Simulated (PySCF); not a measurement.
# C₂H₄BF₃S: core binding energies at several levels of theory, part 3 of 4

PySCF 2.14.0. Atoms count from 0.

**7. Core holes by ΔSCF: HF, X2C**

What the job is given:

```
{"job": {"kind": "xps", "xc": "HF"}, "charge": 0, "multiplicity": 1}
F      1.785854    -1.585148     0.526021
C      1.660607    -0.245305     0.303724
S      0.726508     0.115205    -1.186537
C     -0.945940    -0.409706    -0.632734
B     -1.424823     0.828050     0.183934
F     -2.071263     1.829156    -0.382074
F     -1.143712     0.957064     1.473252
H      2.655221     0.202157     0.145466
H      1.180670     0.214495     1.182028
H     -1.530563    -0.576620    -1.547392
H     -0.854413    -1.354926    -0.081256
```

Level: delta-SCF UKS HF, pcX-2 on the ionised atom, pcseg-1 elsewhere, spin-free X2C.

Standard output:

```text
ground state, core basis on atom 0 (F), 153 functions
  cycle   1  E = -799.74290006  |g| = 8.27e-01
  cycle   2  E = -799.86291735  |g| = 4.90e-01
  cycle   3  E = -799.90388196  |g| = 6.54e-02
  cycle   4  E = -799.90543873  |g| = 1.95e-02
  cycle   5  E = -799.90557430  |g| = 5.39e-03
  cycle   6  E = -799.90558956  |g| = 1.76e-03
  cycle   7  E = -799.90559175  |g| = 5.77e-04
  cycle   8  E = -799.90559197  |g| = 2.15e-04
  E(ground) = -799.90559197 Eh
hole in F 1s of atom 0
  cycle   1  E = -773.58012358  |g| = 2.56e+00
  cycle   2  E = -774.24059163  |g| = 1.18e+00
  cycle   3  E = -774.47321474  |g| = 8.66e-02
  cycle   4  E = -774.47536664  |g| = 1.90e-02
  cycle   5  E = -774.47562562  |g| = 8.86e-03
  cycle   6  E = -774.47568998  |g| = 2.97e-03
  cycle   7  E = -774.47569831  |g| = 1.05e-03
  cycle   8  E = -774.47569965  |g| = 5.12e-04
  cycle   9  E = -774.47570017  |g| = 2.63e-04
  E(ion) = -774.47570017 Eh   <S^2> = 0.7621   hole on atom = 1.000   binding energy = 691.983 eV
ground state, core basis on atom 1 (C), 153 functions
  cycle   1  E = -799.85608964  |g| = 5.68e-02
  cycle   2  E = -799.85641529  |g| = 3.35e-02
  cycle   3  E = -799.85658500  |g| = 2.99e-03
  cycle   4  E = -799.85658760  |g| = 5.69e-04
  cycle   5  E = -799.85658778  |g| = 1.65e-04
  E(ground) = -799.85658778 Eh
hole in C 1s of atom 1
  cycle   1  E = -788.49413331  |g| = 1.49e+00
  cycle   2  E = -788.78617313  |g| = 8.83e-01
  cycle   3  E = -789.03879919  |g| = 1.52e-01
  cycle   4  E = -789.04840470  |g| = 4.34e-02
  cycle   5  E = -789.04954892  |g| = 2.08e-02
  cycle   6  E = -789.05028869  |g| = 1.32e-02
  cycle   7  E = -789.05079872  |g| = 6.63e-03
  cycle   8  E = -789.05094563  |g| = 2.81e-03
  cycle   9  E = -789.05096969  |g| = 1.21e-03
  cycle  10  E = -789.05097319  |g| = 6.11e-04
  cycle  11  E = -789.05097406  |g| = 3.08e-04
  E(ion) = -789.05097406 Eh   <S^2> = 0.8102   hole on atom = 1.000   binding energy = 294.036 eV
ground state, core basis on atom 2 (S), 164 functions
  cycle   1  E = -799.98987950  |g| = 1.00e-01
  cycle   2  E = -799.99014862  |g| = 1.11e-02
  cycle   3  E = -799.99016701  |g| = 3.73e-03
  cycle   4  E = -799.99017041  |g| = 1.07e-03
  cycle   5  E = -799.99017102  |g| = 3.64e-04
  E(ground) = -799.99017102 Eh
hole in S 1s of atom 2
  cycle   1  E = -707.72224176  |g| = 5.05e+00
  cycle   2  E = -708.74403012  |g| = 1.15e+00
  cycle   3  E = -708.89280309  |g| = 1.50e-01
  cycle   4  E = -708.89995749  |g| = 3.70e-02
  cycle   5  E = -708.90050338  |g| = 7.99e-03
  cycle   6  E = -708.90055145  |g| = 3.65e-03
  cycle   7  E = -708.90056994  |g| = 1.90e-03
  cycle   8  E = -708.90057806  |g| = 1.07e-03
  cycle   9  E = -708.90058142  |g| = 4.87e-04
  E(ion) = -708.90058142 Eh   <S^2> = 0.7545   hole on atom = 1.000   binding energy = 2478.674 eV
hole in S 2p of atom 2
  cycle   1  E = -793.32892463  |g| = 1.49e+00
  cycle   2  E = -793.68272618  |g| = 5.59e-01
  cycle   3  E = -793.74911719  |g| = 4.67e-02
  cycle   4  E = -793.75038149  |g| = 2.24e-02
  cycle   5  E = -793.75070756  |g| = 9.21e-03
  cycle   6  E = -793.75084666  |g| = 5.53e-03
  cycle   7  E = -793.75092297  |g| = 2.84e-03
  cycle   8  E = -793.75094787  |g| = 1.26e-03
  cycle   9  E = -793.75095230  |g| = 4.14e-04
  E(ion) = -793.75095230 Eh   <S^2> = 0.7685   hole on atom = 1.001   binding energy = 169.778 eV
  2p3/2 = 169.362 eV   2p1/2 = 170.546 eV
ground state, core basis on atom 3 (C), 153 functions
  cycle   1  E = -799.85224910  |g| = 2.72e-02
  cycle   2  E = -799.85235393  |g| = 5.17e-03
  cycle   3  E = -799.85236238  |g| = 2.31e-03
  cycle   4  E = -799.85236411  |g| = 6.35e-04
  cycle   5  E = -799.85236436  |g| = 2.26e-04
  E(ground) = -799.85236436 Eh
hole in C 1s of atom 3
  cycle   1  E = -788.57780288  |g| = 1.50e+00
  cycle   2  E = -788.89774008  |g| = 8.36e-01
  cycle   3  E = -789.13325942  |g| = 1.22e-01
  cycle   4  E = -789.13993525  |g| = 2.84e-02
  cycle   5  E = -789.14060528  |g| = 1.72e-02
  cycle   6  E = -789.14108668  |g| = 1.01e-02
  cycle   7  E = -789.14138324  |g| = 4.32e-03
  cycle   8  E = -789.14144636  |g| = 1.90e-03
  cycle   9  E = -789.14145780  |g| = 9.85e-04
  cycle  10  E = -789.14146109  |g| = 5.14e-04
  cycle  11  E = -789.14146200  |g| = 2.45e-04
  E(ion) = -789.14146200 Eh   <S^2> = 0.7972   hole on atom = 1.000   binding energy = 291.458 eV
ground state, core basis on atom 4 (B), 153 functions
  cycle   1  E = -799.85610656  |g| = 3.74e-02
  cycle   2  E = -799.85632334  |g| = 8.73e-03
  cycle   3  E = -799.85633573  |g| = 3.87e-03
  cycle   4  E = -799.85633849  |g| = 5.47e-04
  cycle   5  E = -799.85633861  |g| = 2.01e-04
  E(ground) = -799.85633861 Eh
hole in B 1s of atom 4
  cycle   1  E = -792.12869994  |g| = 1.15e+00
  cycle   2  E = -792.36877487  |g| = 5.38e-01
  cycle   3  E = -792.47756619  |g| = 1.69e-01
  cycle   4  E = -792.48926799  |g| = 3.22e-02
  cycle   5  E = -792.49004740  |g| = 1.46e-02
  cycle   6  E = -792.49038301  |g| = 7.44e-03
  cycle   7  E = -792.49051620  |g| = 4.53e-03
  cycle   8  E = -792.49062480  |g| = 5.72e-03
  cycle   9  E = -792.49055446  |g| = 2.20e-03
  cycle  10  E = -792.49057805  |g| = 1.64e-03
  cycle  11  E = -792.49059665  |g| = 1.71e-03
  cycle  12  E = -792.49060170  |g| = 1.34e-03
  cycle  13  E = -792.49062192  |g| = 7.73e-04
  cycle  14  E = -792.49063176  |g| = 6.12e-04
  cycle  15  E = -792.49063290  |g| = 5.17e-04
  cycle  16  E = -792.49063307  |g| = 1.27e-04
  E(ion) = -792.49063307 Eh   <S^2> = 0.8000   hole on atom = 1.000   binding energy = 200.431 eV
ground state, core basis on atom 5 (F), 153 functions
  cycle   1  E = -799.90558253  |g| = 3.90e-02
  cycle   2  E = -799.90567871  |g| = 8.95e-03
  cycle   3  E = -799.90568869  |g| = 4.57e-03
  cycle   4  E = -799.90569179  |g| = 5.49e-04
  cycle   5  E = -799.90569197  |g| = 1.80e-04
  E(ground) = -799.90569197 Eh
hole in F 1s of atom 5
  cycle   1  E = -773.56237262  |g| = 2.56e+00
  cycle   2  E = -774.23185288  |g| = 1.13e+00
  cycle   3  E = -774.43531215  |g| = 8.18e-02
  cycle   4  E = -774.43694553  |g| = 2.16e-02
  cycle   5  E = -774.43715120  |g| = 1.12e-02
  cycle   6  E = -774.43722392  |g| = 3.02e-03
  cycle   7  E = -774.43723060  |g| = 7.25e-04
  cycle   8  E = -774.43723103  |g| = 2.73e-04
  E(ion) = -774.43723103 Eh   <S^2> = 0.7603   hole on atom = 1.000   binding energy = 693.032 eV
```

It took 43 s on 1 thread of Arm Neoverse V1, shared host; peak memory 0.54 GiB.

Binding energies by hole, beside the orbital energy of the ground state; the difference holds orbital relaxation and, for a density functional, its self-interaction error:

| hole | stands for | environment | ΔSCF (eV; 2p as the shell's mean) | −ε (eV) | ⟨S²⟩ |
| --- | --- | --- | --- | --- | --- |
| F1s on F0 | F0 | fluorine on an sp3 carbon | 691.98 | 716.4 | 0.762 |
| C1s on C1 | C1 | sp3 CH2 bonded to F and S | 294.04 | 309.2 | 0.810 |
| S1s on S2 | S2 | sulfide sulfur | 2478.67 | 2510.7 | 0.755 |
| S2p on S2 | S2 | sulfide sulfur | 169.76 | 181.2 | 0.769 |
| C1s on C3 | C3 | sp3 CH2 bonded to B and S | 291.46 | 306.8 | 0.797 |
| B1s on B4 | B4 | boron bonded to C, 2 F | 200.43 | 210.3 | 0.800 |
| F1s on F5 | F5, F6 | fluorine bonded to B | 693.03 | 716.8 | 0.760 |

Each hole run stands for the others of its class of like atoms.

With the spin-orbit splitting: S2 2p3/2 169.36, 2p1/2 170.55 eV. The table gives each 2p level as the mean over the whole 2p shell (two parts 2p3/2, one part 2p1/2), which differs a little from the single hole in the log.

**8. Core holes by ΔSCF: SCAN, X2C**

Settings changed since step 7:

```diff
@@ -1,2 +1,2 @@
-{"job": {"kind": "xps", "xc": "HF"}, "charge": 0, "multiplicity": 1}
+{"job": {"kind": "xps", "basis": "pcX-1"}, "charge": 0, "multiplicity": 1}
 F      1.785854    -1.585148     0.526021
```

Level: delta-SCF UKS SCAN, pcX-1 on the ionised atom, pcseg-1 elsewhere, spin-free X2C.

Standard output:

```text
ground state, core basis on atom 0 (F), 132 functions
  cycle   1  E = -802.27800747  |g| = 7.73e-01
  cycle   2  E = -802.12122333  |g| = 1.29e+00
  cycle   3  E = -802.36911875  |g| = 1.04e-01
  cycle   4  E = -802.37154793  |g| = 3.52e-02
  cycle   5  E = -802.37182867  |g| = 1.09e-02
  cycle   6  E = -802.37185364  |g| = 3.72e-03
  cycle   7  E = -802.37185700  |g| = 9.09e-04
  cycle   8  E = -802.37185719  |g| = 1.98e-04
  E(ground) = -802.38223521 Eh
hole in F 1s of atom 0
  cycle   1  E = -776.02699711  |g| = 2.57e+00
  cycle   2  E = -775.17377874  |g| = 2.41e+00
  cycle   3  E = -776.45933394  |g| = 8.62e-01
  cycle   4  E = -776.77730451  |g| = 4.69e-01
  cycle   5  E = -776.89932035  |g| = 8.02e-02
  cycle   6  E = -776.90220498  |g| = 4.22e-02
  cycle   7  E = -776.90276962  |g| = 9.70e-03
  cycle   8  E = -776.90279839  |g| = 3.52e-03
  cycle   9  E = -776.90280231  |g| = 1.30e-03
  cycle  10  E = -776.90280343  |g| = 3.41e-04
  E(ion) = -776.91949677 Eh   <S^2> = 0.7574   hole on atom = 1.000   binding energy = 692.876 eV
ground state, core basis on atom 1 (C), 132 functions
  cycle   1  E = -802.37545455  |g| = 4.27e-02
  cycle   2  E = -802.37514757  |g| = 5.55e-02
  cycle   3  E = -802.37574908  |g| = 7.86e-03
  cycle   4  E = -802.37576346  |g| = 3.20e-03
  cycle   5  E = -802.37576390  |g| = 8.55e-04
  cycle   6  E = -802.37576414  |g| = 1.91e-04
  E(ground) = -802.38314601 Eh
hole in C 1s of atom 1
  cycle   1  E = -791.01465240  |g| = 1.50e+00
  cycle   2  E = -788.42509352  |g| = 2.55e+00
  cycle   3  E = -791.17067517  |g| = 9.26e-01
  cycle   4  E = -791.49746204  |g| = 4.63e-01
  cycle   5  E = -791.56538753  |g| = 1.45e-01
  cycle   6  E = -791.57220623  |g| = 4.65e-02
  cycle   7  E = -791.57335464  |g| = 1.00e-02
  cycle   8  E = -791.57340903  |g| = 6.26e-03
  cycle   9  E = -791.57343601  |g| = 2.53e-03
  cycle  10  E = -791.57344084  |g| = 1.43e-03
  cycle  11  E = -791.57344315  |g| = 8.32e-04
  cycle  12  E = -791.57344162  |g| = 2.40e-04
  E(ion) = -791.58255459 Eh   <S^2> = 0.7766   hole on atom = 1.000   binding energy = 293.899 eV
ground state, core basis on atom 2 (S), 144 functions
  cycle   1  E = -802.52094907  |g| = 2.64e-01
  cycle   2  E = -802.52047877  |g| = 6.43e-02
  cycle   3  E = -802.51959580  |g| = 8.71e-02
  cycle   4  E = -802.52155792  |g| = 4.87e-03
  cycle   5  E = -802.52155882  |g| = 2.73e-03
  cycle   6  E = -802.52156294  |g| = 4.50e-04
  E(ground) = -802.51424888 Eh
hole in S 1s of atom 2
  cycle   1  E = -710.26152766  |g| = 5.08e+00
  cycle   2  E = -710.38977401  |g| = 2.26e+00
  cycle   3  E = -710.66679589  |g| = 1.28e+00
  cycle   4  E = -711.41767974  |g| = 3.67e-01
  cycle   5  E = -711.46339719  |g| = 1.55e-01
  cycle   6  E = -711.47170409  |g| = 4.64e-02
  cycle   7  E = -711.47232364  |g| = 2.01e-02
  cycle   8  E = -711.47249960  |g| = 2.49e-03
  cycle   9  E = -711.47249913  |g| = 2.28e-03
  cycle  10  E = -711.47250223  |g| = 4.50e-04
  E(ion) = -711.45811673 Eh   <S^2> = 0.7515   hole on atom = 1.000   binding energy = 2477.764 eV
hole in S 2p of atom 2
  cycle   1  E = -795.81989820  |g| = 1.52e+00
  cycle   2  E = -795.60909293  |g| = 1.38e+00
  cycle   3  E = -796.15205483  |g| = 4.88e-01
  cycle   4  E = -796.24939590  |g| = 1.52e-01
  cycle   5  E = -796.25473459  |g| = 6.72e-02
  cycle   6  E = -796.25657231  |g| = 2.12e-02
  cycle   7  E = -796.25676154  |g| = 6.20e-03
  cycle   8  E = -796.25678020  |g| = 1.39e-03
  cycle   9  E = -796.25678125  |g| = 1.43e-03
  cycle  10  E = -796.25678243  |g| = 4.17e-04
  E(ion) = -796.25755000 Eh   <S^2> = 0.7530   hole on atom = 1.001   binding energy = 170.253 eV
  2p3/2 = 170.071 eV   2p1/2 = 171.330 eV
ground state, core basis on atom 3 (C), 132 functions
  cycle   1  E = -802.37490790  |g| = 5.01e-02
  cycle   2  E = -802.37398137  |g| = 7.49e-02
  cycle   3  E = -802.37547676  |g| = 7.61e-03
  cycle   4  E = -802.37548915  |g| = 3.94e-03
  cycle   5  E = -802.37549448  |g| = 1.23e-03
  cycle   6  E = -802.37549270  |g| = 1.11e-04
  E(ground) = -802.38392562 Eh
hole in C 1s of atom 3
  cycle   1  E = -791.09336630  |g| = 1.51e+00
  cycle   2  E = -790.14203565  |g| = 1.95e+00
  cycle   3  E = -791.56801900  |g| = 4.54e-01
  cycle   4  E = -791.63729727  |g| = 2.44e-01
  cycle   5  E = -791.65866300  |g| = 7.30e-02
  cycle   6  E = -791.66050105  |g| = 1.95e-02
  cycle   7  E = -791.66070833  |g| = 5.24e-03
  cycle   8  E = -791.66072492  |g| = 3.36e-03
  cycle   9  E = -791.66073203  |g| = 1.54e-03
  cycle  10  E = -791.66073497  |g| = 8.17e-04
  cycle  11  E = -791.66073530  |g| = 3.89e-04
  E(ion) = -791.67012633 Eh   <S^2> = 0.7731   hole on atom = 1.000   binding energy = 291.537 eV
ground state, core basis on atom 4 (B), 132 functions
  cycle   1  E = -802.37553755  |g| = 3.51e-02
  cycle   2  E = -802.37522571  |g| = 4.43e-02
  cycle   3  E = -802.37575112  |g| = 8.19e-03
  cycle   4  E = -802.37576857  |g| = 3.45e-03
  cycle   5  E = -802.37576831  |g| = 6.85e-04
  cycle   6  E = -802.37577058  |g| = 1.91e-04
  E(ground) = -802.38531733 Eh
hole in B 1s of atom 4
  cycle   1  E = -794.65780482  |g| = 1.17e+00
  cycle   2  E = -793.08136603  |g| = 1.88e+00
  cycle   3  E = -794.83538441  |g| = 5.39e-01
  cycle   4  E = -794.89541009  |g| = 4.57e-01
  cycle   5  E = -795.02203053  |g| = 1.83e-01
  cycle   6  E = -795.04130440  |g| = 6.70e-02
  cycle   7  E = -795.04261201  |g| = 2.83e-02
  cycle   8  E = -795.04311144  |g| = 1.52e-02
  cycle   9  E = -795.04330696  |g| = 6.15e-03
  cycle  10  E = -795.04334210  |g| = 6.66e-03
  cycle  11  E = -795.04336625  |g| = 3.89e-03
  cycle  12  E = -795.04337747  |g| = 8.43e-04
  cycle  13  E = -795.04337948  |g| = 2.64e-04
  E(ion) = -795.05609403 Eh   <S^2> = 0.9083   hole on atom = 1.000   binding energy = 199.438 eV
ground state, core basis on atom 5 (F), 132 functions
  cycle   1  E = -802.37286074  |g| = 3.62e-02
  cycle   2  E = -802.37283575  |g| = 2.13e-02
  cycle   3  E = -802.37286755  |g| = 1.64e-02
  cycle   4  E = -802.37291011  |g| = 2.60e-03
  cycle   5  E = -802.37291116  |g| = 5.37e-04
  cycle   6  E = -802.37291129  |g| = 1.52e-04
  E(ground) = -802.38428900 Eh
hole in F 1s of atom 5
  cycle   1  E = -776.00303881  |g| = 2.57e+00
  cycle   2  E = -775.75581024  |g| = 2.13e+00
  cycle   3  E = -776.71680490  |g| = 5.17e-01
  cycle   4  E = -776.71121739  |g| = 4.90e-01
  cycle   5  E = -776.86343057  |g| = 9.60e-02
  cycle   6  E = -776.86715172  |g| = 7.48e-02
  cycle   7  E = -776.86920332  |g| = 1.03e-02
  cycle   8  E = -776.86924355  |g| = 4.58e-03
  cycle   9  E = -776.86925435  |g| = 1.13e-03
  cycle  10  E = -776.86925563  |g| = 3.18e-04
  E(ion) = -776.88742166 Eh   <S^2> = 0.7561   hole on atom = 1.000   binding energy = 693.805 eV
```

It took 43 s on 1 thread of Arm Neoverse V1, shared host; peak memory 0.54 GiB.

Binding energies by hole, beside the orbital energy of the ground state; the difference holds orbital relaxation and, for a density functional, its self-interaction error:

| hole | stands for | environment | ΔSCF (eV; 2p as the shell's mean) | −ε (eV) | ⟨S²⟩ |
| --- | --- | --- | --- | --- | --- |
| F1s on F0 | F0 | fluorine on an sp3 carbon | 692.88 | 666.4 | 0.757 |
| C1s on C1 | C1 | sp3 CH2 bonded to F and S | 293.90 | 276.8 | 0.777 |
| S1s on S2 | S2 | sulfide sulfur | 2477.76 | 2415.5 | 0.752 |
| S2p on S2 | S2 | sulfide sulfur | 170.49 | 158.7 | 0.753 |
| C1s on C3 | C3 | sp3 CH2 bonded to B and S | 291.54 | 274.6 | 0.773 |
| B1s on B4 | B4 | boron bonded to C, 2 F | 199.44 (doubtful) | 183.1 | 0.908 |
| F1s on F5 | F5, F6 | fluorine bonded to B | 693.81 | 667.0 | 0.756 |

Each hole run stands for the others of its class of like atoms.

Doubtful: the ion did not converge, its hole moved, or its ⟨S²⟩ is well above 0.75.

With the spin-orbit splitting: S2 2p3/2 170.07, 2p1/2 171.33 eV. The table gives each 2p level as the mean over the whole 2p shell (two parts 2p3/2, one part 2p1/2), which differs a little from the single hole in the log.

[end of part 3 of 4]
